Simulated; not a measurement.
# Te3MoPt: from a guess to a relaxed structure

The task: take a trial cell of Te3MoPt to zero force and stress.

Computed with an electronic-structure code (DFT PBE, scalar-relativistic, plane waves, PAW, unless a step's input says otherwise).

1 further run of the same task is left out (it didn't finish).

### 1 The starting structure

The structure is cubic, space group Pm-3m (No. 221). Conventional cell: a = 4.943 Å, b = 4.943 Å, c = 4.943 Å, α = 90.00°, β = 90.00°, γ = 90.00°. Around Te (site symmetry 4/mmm) lie 2 Pt at 2.47 Å and 4 Mo at 3.50 Å. Mo (site symmetry m-3m) has 12 Te at 3.50 Å as nearest neighbours. Pt (site symmetry m-3m) is surrounded by 6 Te at 2.47 Å.

Coordinates:

```
CELL_PARAMETERS angstrom
4.94290 0.00000 0.00000
0.00000 4.94290 0.00000
0.00000 0.00000 4.94290
ATOMIC_POSITIONS crystal
Te 0.00000 0.50000 0.50000
Te 0.50000 0.00000 0.50000
Te 0.50000 0.50000 0.00000
Mo 0.00000 0.00000 0.00000
Pt 0.50000 0.50000 0.50000
```

The cell is invented: species swapped into a database cell of Mn3GaN (Pm-3m, No. 221), with Te on the Mn sites, Mo on the Ga sites and Pt on the N sites. Its size is a rough estimate.

### 2 Probe: one point on a coarse mesh

The input, input.yaml:

```yaml
crystal:
  lattice:
    - [4.9428952, 0.0, 0.0]
    - [0.0, 4.9428952, 0.0]
    - [0.0, 0.0, 4.9428952]
  atoms:
    - { symbol: Te, position: [0.0, 0.5, 0.5] }
    - { symbol: Te, position: [0.5, 0.0, 0.5] }
    - { symbol: Te, position: [0.5, 0.5, 0.0] }
    - { symbol: Mo, position: [0.0, 0.0, 0.0] }
    - { symbol: Pt, position: [0.5, 0.5, 0.5] }
basis:
  ecutwfc: 420
kpoints:
  mp_grid: { grid: [4, 4, 4] }
hamiltonian:
  xc: pbe
scf:
  occupations: { method: gaussian, width: 0.1 }
  lower_state_search: "off"
output:
  forces: true
  stress: true
  eigenvalues: true
```

Launch:

```sh
$ dft run input.yaml --threads 1 --pin off --max-ram 2560MiB --backend cpu --events-out ev --progress --plain --runs-dir out
```

The log of the run, shortened:

```text
Warning: RAYON_NUM_THREADS=1 ignored (pool sized by the plan → 1); use --threads N
[...]
Pseudopotentials: kind: paw
Pseudopotential: Te, paw, valence charge 16, recommended cutoff 420 eV (normal), Te.paw
Pseudopotential: Mo, paw, valence charge 14, recommended cutoff 420 eV (normal), Mo.paw
Pseudopotential: Pt, paw, valence charge 18, recommended cutoff 420 eV (normal), Pt.paw
Functional definition: PBE
[...]
Crystal: 5 atoms, lattice volume = 120.766 Å³
Basis set: ecut = 420 eV, 2373 PW (Γ), exchange–correlation on 72×72×72 points (8 copies of the dense FFT grid, shifted against one another)
Bands: 48, of which v1, the nominal top of the filled ones, is band 40 counted from 1 (39 counted from 0)
[...]
SCF converged after 7 iterations
Free energy (F): -38412.367428 eV
[...]
E sigma→0 (E₀):  -38412.355331 eV
Entropy (-TS):   -0.024195 eV (-4.839 meV/atom)
Fermi energy:    13.660153 eV
[...]
--- Forces (eV/Å), atoms counted from 1 ---
  atom   1  Te     0.00000000    -0.00000000    -0.00000000
  atom   2  Te    -0.00000000    -0.00000000    -0.00000000
  atom   3  Te     0.00000000     0.00000000     0.00000000
  atom   4  Mo    -0.00000000     0.00000000     0.00000000
  atom   5  Pt     0.00000000     0.00000000     0.00000000
[...]
--- Stress (GPa, compression-positive) ---
       15.716141       0.000000       0.000000
        0.000000      15.716141       0.000000
       -0.000000       0.000000      15.716141
  P = ⅓ Tr σ = 15.7161 GPa (157.161 kbar)
--- Band table (eV; the first three rows and the last of 10) ---
[...]
```

Run time: 3 s. Hardware: 1 thread of Intel Xeon Platinum 8223CL at 3.00GHz (Skylake/Cascade Lake), shared host; peak memory 0.45 GiB.

Read-out: pressure 15.7 GPa, largest force 0.00 eV/Å, gap on this mesh none (metal). A guess like this is first relaxed loosely on the coarse mesh.

### 3 Coarse relaxation

input.yaml, as its differences from that of step 2:

```diff
@@ -24 +24,6 @@
   eigenvalues: true
+relax:
+  adjacent_minimum: "off"
+  f_tol: 0.04
+  max_steps: 70
+  cell: { stress_tol: 0.4 }
```

Launch:

```sh
$ dft run input.yaml --threads 1 --pin off --max-ram 2560MiB --backend cpu --events-out ev --progress --plain --runs-dir out
```

The log of the run:

```text
Warning: RAYON_NUM_THREADS=1 ignored (pool sized by the plan → 1); use --threads N
Engine: dft, x86_64-unknown-linux-gnu
[... 5 set-up lines as earlier in the session ...]
  parameter kappa = 0.804
  parameter beta = 0.06672455060314922
  exchange = pbe_x(kappa = kappa, mu = beta*pi^2/3)
  correlation = pbe_c(beta = beta)
Crystal: 5 atoms, lattice volume = 120.766 Å³
Basis set: ecut = 420 eV, 2373 PW (Γ), exchange–correlation on 72×72×72 points (8 copies of the dense FFT grid, shifted against one another)
Bands: 48, of which v1, the nominal top of the filled ones, is band 40 counted from 1 (39 counted from 0)
Symmetry: 48 space group operations
Space group: Pm-3m (ITA 221), of the structure as read, at distance tolerance 4.9e-5 Å
k-points: 10 of 64
Non-local potential: Te, projectors of the file, l = 0: 2, l = 1: 2, l = 2: 2, l = 3: 2
Non-local potential: Mo, projectors of the file, l = 0: 3, l = 1: 2, l = 2: 2, l = 3: 1
Non-local potential: Pt, projectors of the file, l = 0: 3, l = 1: 2, l = 2: 2, l = 3: 1
PAW form: soft (Blöchl's): semilocal exchange-correlation on the pseudo side does not see the compensation charge
PAW one-centre angular grid: Te, 590 points (default); XC on 64 Gauss nodes
PAW one-centre angular grid: Mo, 590 points (default); XC on 64 Gauss nodes
PAW one-centre angular grid: Pt, 590 points (default); XC on 64 Gauss nodes
Initial density: superposition of atomic densities (neutral atoms: chi_scale 0, normalization atom), corrected by the library's trained network
Initial wavefunctions: pseudopotential atomic-orbital guess
Functional: x = pbe(κ = 0.804, μ = 0.2195149727645171), c = pbe(β = 0.06672455060314922)
SCF iter   1: F=—  HF=-38412.377035 eV  |F-HF|=—  |Δ(HF+E_count)|=         —  Δρ=9.11e-3  dr2=1.08e-1  ethr=1.77e-3  ⟨swp⟩=6.9  Hψ=1907  notcnv=0
preconditioner: auto → Kerker (q_TF=auto, 2.547 Å⁻¹)  [metal: Δε(μ)=0.027 eV  Ē_g=7.262 eV  σ=0.100 eV  W_gap=0.15  n_scr=32 (ndim 8)  ℏωp=19.7 eV  f_vac=0.000  D(μ)=5.12/eV (n_scr^D=32)]
SCF iter   2: F=—  HF=-38412.370776 eV  |F-HF|=—  |Δ(HF+E_count)|=   6.26e-3  Δρ=4.93e-3  dr2=3.10e-2  ethr=1.35e-4  ⟨swp⟩=1.4  Hψ=565  notcnv=0
SCF iter   3: F=—  HF=-38412.367573 eV  |F-HF|=—  |Δ(HF+E_count)|=   3.20e-3  Δρ=7.37e-4  dr2=1.02e-3  ethr=3.88e-5  ⟨swp⟩=1.9  Hψ=518  notcnv=0
SCF iter   4: F=—  HF=-38412.367438 eV  |F-HF|=—  |Δ(HF+E_count)|=   1.35e-4  Δρ=1.65e-4  dr2=3.09e-5  ethr=1.27e-6  ⟨swp⟩=2.0  Hψ=638  notcnv=0
SCF iter   5: F=—  HF=-38412.367429 eV  |F-HF|=—  |Δ(HF+E_count)|=   9.35e-6  Δρ=5.05e-5  dr2=6.47e-6  ethr=3.86e-8  ⟨swp⟩=2.0  Hψ=609  notcnv=0
SCF iter   6: F=—  HF=-38412.367428 eV  |F-HF|=—  |Δ(HF+E_count)|=   1.05e-6  Δρ=1.58e-5  dr2=5.14e-7  ethr=8.09e-9  ⟨swp⟩=2.2  Hψ=653  notcnv=0
SCF iter   7: F=-38412.367428 eV  HF=-38412.367428 eV  |F-HF|=9.42e-9  |Δ(HF+E_count)|=   3.44e-8  Δρ=4.58e-6  dr2=2.96e-8  ethr=1.25e-10  ⟨swp⟩=10.1  Hψ=2007  notcnv=0
SCF 1 converged in 7 iterations: F = -38412.367428 eV  dr2 = 2.96e-8
relax step   1: F+E_penalty+E_count = -38412.36742788 eV  Δ(F+E_penalty+E_count) = +0.000e0 eV  max|allowed force component| = 3.366e-28 eV/Å  Δτ_max = 0.0000 Å  P = +15.716 GPa  Ω = 120.766 Å³  (7 SCF iters, dr2 threshold 1.00e-7 eV, accepted)
Crystal: 5 atoms, lattice volume = 139.303 Å³
Basis set: ecut = 420 eV, 2777 PW (Γ), exchange–correlation on 72×72×72 points (8 copies of the dense FFT grid, shifted against one another)
Initial density: handed on by an earlier stage of this run
Initial wavefunctions: those handed on with the density
iter 1 solved again at ethr=2.60e-4 eV; its pass at ethr=3.10e-3 eV (dr2=2.08e-1 eV) is discarded
SCF iter   1: F=—  HF=-38413.218617 eV  |F-HF|=—  |Δ(HF+E_count)|=         —  Δρ=7.68e-3  dr2=2.15e-1  ethr=2.60e-4  ⟨swp⟩=1.1  Hψ=2418  notcnv=0
preconditioner: auto → Kerker (q_TF=auto, 2.487 Å⁻¹)  [metal: Δε(μ)=0.047 eV  Ē_g=6.532 eV  σ=0.100 eV  W_gap=0.26  n_scr=32 (ndim 8)  ℏωp=18.3 eV  f_vac=0.000  D(μ)=6.40/eV (n_scr^D=56)]
SCF iter   2: F=—  HF=-38413.201513 eV  |F-HF|=—  |Δ(HF+E_count)|=   1.71e-2  Δρ=4.34e-3  dr2=7.50e-2  ethr=2.60e-4  ⟨swp⟩=1.0  Hψ=480  notcnv=0
SCF iter   3: F=—  HF=-38413.192960 eV  |F-HF|=—  |Δ(HF+E_count)|=   8.55e-3  Δρ=1.08e-3  dr2=3.36e-3  ethr=9.38e-5  ⟨swp⟩=2.0  Hψ=565  notcnv=0
SCF iter   4: F=—  HF=-38413.192216 eV  |F-HF|=—  |Δ(HF+E_count)|=   7.44e-4  Δρ=4.47e-4  dr2=5.97e-4  ethr=4.21e-6  ⟨swp⟩=2.3  Hψ=901  notcnv=0
SCF iter   5: F=—  HF=-38413.192142 eV  |F-HF|=—  |Δ(HF+E_count)|=   7.48e-5  Δρ=1.86e-4  dr2=6.52e-5  ethr=7.46e-7  ⟨swp⟩=2.2  Hψ=819  notcnv=0
SCF iter   6: F=—  HF=-38413.192023 eV  |F-HF|=—  |Δ(HF+E_count)|=   1.18e-4  Δρ=5.53e-5  dr2=6.41e-6  ethr=8.15e-8  ⟨swp⟩=3.0  Hψ=949  notcnv=0
SCF iter   7: F=—  HF=-38413.192024 eV  |F-HF|=—  |Δ(HF+E_count)|=   8.60e-7  Δρ=2.26e-5  dr2=9.52e-7  ethr=8.01e-9  ⟨swp⟩=2.0  Hψ=845  notcnv=0
SCF iter   8: F=-38413.192024 eV  HF=-38413.192024 eV  |F-HF|=6.52e-9  |Δ(HF+E_count)|=   1.62e-7  Δρ=5.18e-6  dr2=4.99e-8  ethr=6.25e-10  ⟨swp⟩=6.8  Hψ=1797  notcnv=0
SCF 2 converged in 8 iterations: F = -38413.192024 eV  dr2 = 4.99e-8
relax step   2: F+E_penalty+E_count = -38413.19202440 eV  Δ(F+E_penalty+E_count) = -8.246e-1 eV  max|allowed force component| = 3.750e-29 eV/Å  Δτ_max = 0.0000 Å  P = +0.578 GPa  Ω = 139.303 Å³  energy of the carried Pulay correction = -4.140e-3 eV  (8 SCF iters, dr2 threshold 5.00e-7 eV, accepted)
Crystal: 5 atoms, lattice volume = 140.123 Å³
iter 1 solved again at ethr=2.39e-7 eV; its pass at ethr=3.10e-3 eV (dr2=1.91e-4 eV) is discarded
SCF iter   1: F=—  HF=-38413.193842 eV  |F-HF|=—  |Δ(HF+E_count)|=         —  Δρ=3.03e-4  dr2=2.90e-4  ethr=2.39e-7  ⟨swp⟩=2.5  Hψ=2050  notcnv=0
preconditioner: auto → Kerker (q_TF=auto, 2.485 Å⁻¹)  [metal: Δε(μ)=0.044 eV  Ē_g=6.432 eV  σ=0.100 eV  W_gap=0.24  n_scr=32 (ndim 8)  ℏωp=18.3 eV  f_vac=0.000  D(μ)=6.50/eV (n_scr^D=56)]
SCF iter   2: F=—  HF=-38413.193706 eV  |F-HF|=—  |Δ(HF+E_count)|=   1.36e-4  Δρ=1.64e-4  dr2=9.52e-5  ethr=2.39e-7  ⟨swp⟩=1.8  Hψ=500  notcnv=0
SCF iter   3: F=—  HF=-38413.193694 eV  |F-HF|=—  |Δ(HF+E_count)|=   1.20e-5  Δρ=3.67e-5  dr2=5.89e-6  ethr=1.19e-7  ⟨swp⟩=2.0  Hψ=572  notcnv=0
SCF iter   4: F=—  HF=-38413.193693 eV  |F-HF|=—  |Δ(HF+E_count)|=   1.30e-6  Δρ=1.28e-5  dr2=6.03e-7  ethr=7.36e-9  ⟨swp⟩=2.0  Hψ=647  notcnv=0
iter 5 did not close the SCF: its close was put off for the readings that it lacked (scf_convergence_deferred on its scf_iter line)
SCF iter   5: F=-38413.193692 eV  HF=-38413.193692 eV  |F-HF|=2.32e-8  |Δ(HF+E_count)|=   1.02e-7  Δρ=4.40e-6  dr2=3.80e-8  ethr=7.54e-10  ⟨swp⟩=2.8  Hψ=863  notcnv=0
SCF iter   6: F=-38413.193692 eV  HF=-38413.193692 eV  |F-HF|=1.64e-9  |Δ(HF+E_count)|=   1.14e-8  Δρ=1.87e-6  dr2=6.91e-9  ethr=4.75e-11  ⟨swp⟩=2.8  Hψ=1635  notcnv=0
SCF 3 converged in 6 iterations: F = -38413.193692 eV  dr2 = 6.91e-9
relax step   3: F+E_penalty+E_count = -38413.19369247 eV  Δ(F+E_penalty+E_count) = -1.668e-3 eV  max|allowed force component| = 9.414e-30 eV/Å  Δτ_max = 0.0000 Å  P = +0.143 GPa  Ω = 140.123 Å³  energy of the carried Pulay correction = -4.310e-3 eV  (6 SCF iters, dr2 threshold 5.00e-7 eV, accepted)
Initial wavefunctions: pseudopotential atomic-orbital guess (no wavefunctions were taken with the density)
iter 1 solved again at ethr=2.89e-7 eV; its pass at ethr=3.10e-3 eV (dr2=2.31e-4 eV) is discarded
SCF iter   1: F=—  HF=-38413.195304 eV  |F-HF|=—  |Δ(HF+E_count)|=         —  Δρ=4.62e-4  dr2=1.01e-5  ethr=2.89e-7  ⟨swp⟩=3.4  Hψ=2997  notcnv=0
preconditioner: auto → Kerker (q_TF=auto, 2.485 Å⁻¹)  [metal: Δε(μ)=0.044 eV  Ē_g=6.429 eV  σ=0.100 eV  W_gap=0.24  n_scr=32 (ndim 8)  ℏωp=18.3 eV  f_vac=0.000  D(μ)=6.50/eV (n_scr^D=56)]
SCF iter   2: F=—  HF=-38413.196673 eV  |F-HF|=—  |Δ(HF+E_count)|=   1.37e-3  Δρ=2.35e-4  dr2=2.67e-6  ethr=1.27e-8  ⟨swp⟩=2.0  Hψ=810  notcnv=0
SCF iter   3: F=—  HF=-38413.197171 eV  |F-HF|=—  |Δ(HF+E_count)|=   4.98e-4  Δρ=2.57e-5  dr2=5.91e-8  ethr=3.33e-9  ⟨swp⟩=2.1  Hψ=871  notcnv=0
SCF iter   4: F=—  HF=-38413.197176 eV  |F-HF|=—  |Δ(HF+E_count)|=   5.54e-6  Δρ=1.80e-6  dr2=3.47e-9  ethr=7.38e-11  ⟨swp⟩=2.0  Hψ=660  notcnv=0
iter 5 did not close the SCF: its close was put off for the readings that it lacked (scf_convergence_deferred on its scf_iter line)
SCF iter   5: F=-38413.197176 eV  HF=-38413.197176 eV  |F-HF|=2.91e-11  |Δ(HF+E_count)|=  5.17e-10  Δρ=3.07e-7  dr2=2.27e-10  ethr=4.34e-12  ⟨swp⟩=2.2  Hψ=763  notcnv=0
SCF iter   6: F=-38413.197176 eV  HF=-38413.197176 eV  |F-HF|=7.28e-12  |Δ(HF+E_count)|=  7.28e-11  Δρ=8.61e-8  dr2=1.52e-11  ethr=1.00e-12  ⟨swp⟩=3.2  Hψ=1514  notcnv=0
SCF 4 converged in 6 iterations: F = -38413.197176 eV  dr2 = 1.52e-11
relax step   4: F+E_penalty+E_count = -38413.19717611 eV  Δ(F+E_penalty+E_count) = -3.484e-3 eV  max|allowed force component| = 4.365e-30 eV/Å  Δτ_max = 0.0000 Å  P = +0.141 GPa  Ω = 140.123 Å³  stress off target by 1.41e-1 GPa  SCF on the basis re-selected at this cell (its energy is not comparable with the rows above)  (6 SCF iters)
basis re-selected at this cell: Δ(F+E_penalty+E_count) = -3.484e-3 eV, ΔP = -0.002 GPa vs the last step (what re-selecting the basis moved, of the pressure what is left beyond the Pulay correction that the steps carried, after the strain that the cell walked since its last selection, with what the two solves' SCF thresholds leave and, on support functions, any second-order correction that the steps lacked; it is no measure of the basis error at this ecutwfc). This SCF's stress stands 1.41e-1 GPa from its target on what of the cell is left free (relax.cell.stress_tol is 4.00e-1 GPa) and its largest allowed force component is 4.37e-30 eV/Å (relax.f_tol is 4.00e-2 eV/Å): within both
SCF converged after 6 iterations
Free energy (F): -38413.197176 eV
Harris-Foulkes:  -38413.197176 eV  (|F-HF|=7.28e-12)
Internal energy: -38413.164691 eV  (E = F + TS)
E sigma→0 (E₀):  -38413.180933 eV
Entropy (-TS):   -0.032486 eV (-6.497 meV/atom)
Fermi energy:    11.030213 eV
--- Per-component energies (eV) ---
  E_band       = -1231.382814
  E_kinetic    = 1618.458236
  E_local      = -7765.661140  (includes V_loc(G=0)·N_el)
  E_nonlocal   = -582.964535
  E_hartree    = 3955.851328
  E_xc         = -812.811904
  E_vxc        = -837.029843  (∫ρ·V_xc dr)
  E_paw        = -26644.753598  (= ΣΔE_a)
  E_vpaw       = -1575.888027  (= ΣTr[D̂ρ^β])
  E_aug_tail   = -0.000276  (compensation charges beyond the density's cutoff)
  E_ewald      = -8181.282801
  E_smearing   = -0.032486  (= −TS)
  E_closure    = -0.000000  (closes the sum)
  Σ components = -38413.197176   (vs F -38413.197176, Δ=0.00e0)
--- Forces (eV/Å), atoms counted from 1 ---
  atom   1  Te    -0.00000000    -0.00000000     0.00000000
  atom   2  Te     0.00000000    -0.00000000    -0.00000000
  atom   3  Te     0.00000000    -0.00000000     0.00000000
  atom   4  Mo     0.00000000     0.00000000    -0.00000000
  atom   5  Pt     0.00000000     0.00000000     0.00000000
  max |Σ_I F_I| component: 4.73e-30 eV/Å
--- Stress (GPa, compression-positive) ---
        0.141340       0.000000       0.000000
        0.000000       0.141340      -0.000000
        0.000000      -0.000000       0.141340
  P = ⅓ Tr σ = 0.1413 GPa (1.413 kbar)
--- Band table (eV; the first three rows and the last of 10) ---
  k-point 0: bands = ["-87.7616", "-50.0918", "-42.0706", "-42.0706", "-42.0706", "-26.1787", "-26.1714", "-26.1714", "-26.1337", "-26.1337", "-26.1337", "-26.1144", "-26.1144", "-26.1144", "-26.0456", "-26.0456", "-26.0384", "-26.0384", "-26.0384", "-26.0368", "-24.1363", "-24.1363", "-24.1363", "-2.0753", "0.0103", "0.0103", "6.4134", "6.4134", "6.4134", "7.1524", "7.1524", "7.1524", "8.5027", "8.5027", "9.9815", "9.9815", "9.9815", "10.0609", "10.7731", "10.7731", "10.7996", "10.7996", "10.7996", "10.8012", "10.8012", "10.8012", "13.4873", "16.9037"]
  k-point 1: bands = ["-87.7616", "-50.0918", "-42.0716", "-42.0706", "-42.0706", "-26.1770", "-26.1714", "-26.1679", "-26.1337", "-26.1308", "-26.1308", "-26.1171", "-26.1171", "-26.1144", "-26.0455", "-26.0444", "-26.0384", "-26.0384", "-26.0384", "-26.0379", "-24.1364", "-24.1362", "-24.1362", "-1.8383", "-0.1093", "0.0307", "5.3468", "6.4212", "6.4212", "7.0136", "7.0136", "7.1622", "8.3836", "8.5152", "9.1687", "9.9019", "9.9019", "10.0936", "10.5896", "10.5896", "10.7851", "10.8531", "11.4863", "11.4863", "11.5614", "11.6218", "15.2774", "16.2412"]
  k-point 2: bands = ["-87.7616", "-50.0918", "-42.0727", "-42.0706", "-42.0706", "-26.1763", "-26.1714", "-26.1633", "-26.1337", "-26.1241", "-26.1241", "-26.1235", "-26.1235", "-26.1144", "-26.0455", "-26.0426", "-26.0397", "-26.0385", "-26.0385", "-26.0384", "-24.1366", "-24.1362", "-24.1362", "-1.5128", "-0.3235", "0.0515", "4.6661", "6.4470", "6.4470", "6.8595", "6.8595", "7.1722", "7.9414", "8.5962", "8.6531", "10.0023", "10.0319", "10.0319", "10.3433", "10.3433", "10.7689", "10.9666", "11.9598", "12.0553", "12.0553", "13.8581", "14.5016", "16.4210"]
  k-point 9: bands = ["-87.7616", "-50.0918", "-42.0728", "-42.0728", "-42.0728", "-26.1635", "-26.1635", "-26.1635", "-26.1248", "-26.1248", "-26.1248", "-26.1226", "-26.1226", "-26.1226", "-26.0421", "-26.0421", "-26.0421", "-26.0414", "-26.0369", "-26.0369", "-24.1366", "-24.1366", "-24.1366", "-0.1414", "-0.1414", "-0.1414", "3.1728", "5.0607", "5.0607", "5.5029", "5.5029", "5.5029", "9.2847", "9.2847", "9.2847", "10.7185", "10.9819", "10.9819", "10.9819", "11.0374", "11.0374", "11.8789", "11.8789", "11.8789", "15.5028", "15.5028", "16.4403", "16.4403"]
--- Relaxed structure (3 steps of the walk, 3 accepted, 1 SCFs on fresh bases) ---
  F+E_penalty+E_count = -38413.19717611 eV   max|allowed force component| = 4.365e-30 eV/Å   (the final SCF, on the basis selected at the relaxed cell)
  cell:  # Å, volume = 140.1230 Å³
    - [5.194014169576422, -9.62964972193618e-34, 2.054325274013051e-33]
    - [-9.62964972193618e-34, 5.194014169576422, 0.0]
    - [2.1185229388259594e-33, 0.0, 5.194014169576422]
  atoms:
    - { symbol: Te, position: [5.039292345789525e-34, 0.5, 0.5] }
    - { symbol: Te, position: [0.5, 2.1300101667776748e-34, 0.5] }
    - { symbol: Te, position: [0.5, 0.5, 1.0390293496474418e-34] }
    - { symbol: Mo, position: [-1.7143984269210307e-34, 5.195146748225996e-36, 1.039029349647796e-34] }
    - { symbol: Pt, position: [0.5, 0.5, 0.5] }
```

Wall time 16 s (1 thread of Intel Xeon Platinum 8223CL at 3.00GHz (Skylake/Cascade Lake), shared host); peak memory 0.48 GiB.

The steps of the relaxation:

| step | E - E(step 1) (eV/cell) | largest force component (eV/Å) | pressure (GPa) | volume (Å³) |
| --- | --- | --- | --- | --- |
| 1 | 0.0000 | 0.0000 | 15.72 | 120.77 |
| 2 | -0.8246 | 0.0000 | 0.58 | 139.30 |
| 3 | -0.8263 | 0.0000 | 0.14 | 140.12 |
| 4 | -0.8297 | 0.0000 | 0.14 | 140.12 |

Step 1 is the start. Step 4 repeats the geometry before it on a plane-wave basis chosen anew for that cell, so its energy need not be comparable with the rows above.

|  | before | after | change |
| --- | --- | --- | --- |
| a (Å) | 4.943 | 5.194 | +5.1 % |
| b (Å) | 4.943 | 5.194 | +5.1 % |
| c (Å) | 4.943 | 5.194 | +5.1 % |
| volume (Å³/atom) | 24.15 | 28.02 | +16.0 % |
| shortest distance (Å) | 2.471 | 2.597 | +5.1 % |
| space group (0.01 Å) | Pm-3m | Pm-3m | same |

The run keeps the 48 symmetry operations of the start, so it could not have lowered the symmetry.

### 4 Spin check on a coarse mesh

The input, input.yaml:

```yaml
crystal:
  lattice:
    - [5.1940141696, 0.0, 0.0]
    - [0.0, 5.1940141696, 0.0]
    - [0.0, 0.0, 5.1940141696]
  atoms:
    - { symbol: Te, position: [0.0, 0.5, 0.5] }
    - { symbol: Te, position: [0.5, 0.0, 0.5] }
    - { symbol: Te, position: [0.5, 0.5, 0.0] }
    - { symbol: Mo, position: [0.0, 0.0, 0.0], spin: 1.0 }
    - { symbol: Pt, position: [0.5, 0.5, 0.5] }
basis:
  ecutwfc: 420
kpoints:
  mp_grid: { grid: [4, 4, 4] }
hamiltonian:
  xc: pbe
scf:
  occupations: { method: gaussian, width: 0.1 }
  lower_state_search: "off"
output:
  forces: true
  stress: true
  eigenvalues: true
  populations: true
magnetization:
  spin_polarized: true
```

Launch:

```sh
$ dft run input.yaml --threads 1 --pin off --max-ram 2560MiB --backend cpu --events-out ev --progress --plain --runs-dir out
```

The log of the run, shortened:

```text
[...]
SCF converged after 12 iterations
Magnetization: 2.8819 μB (41.4410 up, 38.5590 down)
Absolute magnetization: 5.1313 μB (∫|ρ↑−ρ↓|, with the PAW one-centre terms)
Spin contamination: 0.8457 ħ² per cell (⟨S²⟩ above its minimum at these occupations)
[...]
        0.000000       3.877492       0.000000
       -0.000000       0.000000       3.877492
  P = ⅓ Tr σ = 3.8775 GPa (38.775 kbar)
--- Band table (eV; the first three rows and the last of 20) ---
[...]
--- Löwdin populations: 5 sites ---
  site symbol       q [e]    m [muB]
     0     Te     16.0841    -0.3855
     1     Te     16.0841    -0.3855
     2     Te     16.0841    -0.3855
     3     Mo     13.5516     4.0629
     4     Pt     17.8422    -0.0668
  spilling = 0.004426 (of n_electrons = 80.000000)
```

It took 10 s on 1 thread of Intel Xeon Platinum 8223CL at 3.00GHz (Skylake/Cascade Lake), shared host; peak memory 0.53 GiB.

Per atom:

| atom | moment in the atom's sphere (μB) | Löwdin electrons |
| --- | --- | --- |
| Te1 | -0.18 | 16.08 |
| Te2 | -0.18 | 16.08 |
| Te3 | -0.18 | 16.08 |
| Mo4 | 3.71 | 13.55 |
| Pt5 | -0.08 | 17.84 |

The Löwdin counts miss 0.35 of the 80 electrons, which the atomic orbitals do not span, so they are no charges.

The same cell is solved with trial moments on Mo. The largest site moment that stays is 3.71 μB and the cell's total 2.88 μB. The workflow keeps spin only above 0.25 μB on a site, so spin is kept from here on.

[end of part 1 of 3]
